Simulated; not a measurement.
I need a geometry optimisation of GeH₄O₂S, SMILES [OH][GeH]([OH])[SH]. Use the program's Python interface. Use: PBE0, def2-SVP basis, multiplicity 1, D4 dispersion.

```xyz
8

O    -0.6040    1.1604   -0.9311
Ge    0.1292    0.3347    0.4091
O     1.7986   -0.0232   -0.0332
S    -0.8789   -1.5489    0.7997
H    -1.5716    1.3730   -0.6421
H     0.1000    1.2399    1.6797
H     1.7949   -0.5847   -0.8282
H    -0.6761   -2.0083   -0.5097
```

`run_opt.py`
```python
"""Relax the GeH4O2S molecule."""

import dft as az
import numpy as np


def main() -> None:
    geometry_ang = [
        ("O", (-0.604, 1.1604, -0.9311)),
        ("Ge", (0.1292, 0.3347, 0.4091)),
        ("O", (1.7986, -0.0232, -0.0332)),
        ("S", (-0.8789, -1.5489, 0.7997)),
        ("H", (-1.5716, 1.373, -0.6421)),
        ("H", (0.1, 1.2399, 1.6797)),
        ("H", (1.7949, -0.5847, -0.8282)),
        ("H", (-0.6761, -2.0083, -0.5097)),
    ]
    mol = az.Crystal.molecule()
    for symbol, xyz in geometry_ang:
        mol = mol.atom(symbol, xyz)

    calc = (
        mol.calculation()
        .basis(gaussian="def2-SVP")
        .functional("PBE0", dispersion="d4")
    )
    symbols = [site.symbol for site in mol.cartesian_sites]
    start = np.array([site.position_ang for site in mol.cartesian_sites], dtype=float)
    data = calc.relax(force_tolerance=0.005).run(threads=1).report
    end = np.array(data["positions_ang"])

    for key in ("converged", "free_energy_ev", "reference_energy_ev", "n_frozen", "n_occupied", "n_virtual"):
        print(f"{key:22s} {data[key]}")

    print("bond        before    after (A)")
    for i, j in [(0, 1), (0, 4), (1, 2), (1, 3), (1, 5), (2, 6), (3, 7)]:
        d0, d1 = (np.linalg.norm(xyz[i] - xyz[j]) for xyz in (start, end))
        print(f"{symbols[i]}{i}-{symbols[j]}{j}".ljust(10), f"{d0:8.4f} {d1:8.4f}")
    with open("geh4o2s_opt.xyz", "w") as handle:
        handle.write(f"{len(symbols)}\nrelaxed GeH4O2S\n")
        handle.writelines(f"{s:2s} {x:11.6f} {y:11.6f} {z:11.6f}\n" for s, (x, y, z) in zip(symbols, end))


if __name__ == "__main__":
    main()
```

```console
$ python run_opt.py
converged              True
free_energy_ev         -71485.96290199122
reference_energy_ev    -71485.81839698594
n_frozen               0
n_occupied             [34, 34]
n_virtual              [64, 64]
bond        before    after (A)
O0-Ge1       1.7365   1.7701
O0-H4        1.0320   0.9644
Ge1-O2       1.7637   1.7761
Ge1-S3       2.1718   2.2112
Ge1-H5       1.5603   1.5306
O2-H6        0.9733   0.9643
S3-H7        1.4024   1.3521
```

`geh4o2s_opt.xyz`, as written:
```text
8
relaxed GeH4O2S
O    -0.729150    1.522157   -0.559684
Ge    0.025563    0.272546    0.441426
O     1.383290   -0.476394   -0.424641
S    -1.308577   -1.459382    0.773132
H    -1.253847    1.147292   -1.276730
H     0.450898    1.011450    1.712584
H     2.006905    0.172817   -0.770232
H    -0.482982   -2.247586    0.048345
```

Notes:
- These settings explore the input space; basis and method may be short of convergence.
- The end point is the stationary point reached from this start; no frequency run checks that it is a minimum, and the basis set is modest.
- Total less reference energy is the dispersion correction.
- Wall time of the script: 3.5 min on 1 thread of Arm Neoverse V2, with other jobs on the host, peak memory 0.29 GiB.

(Lines on the test bed's own set-up are left out of the output.)
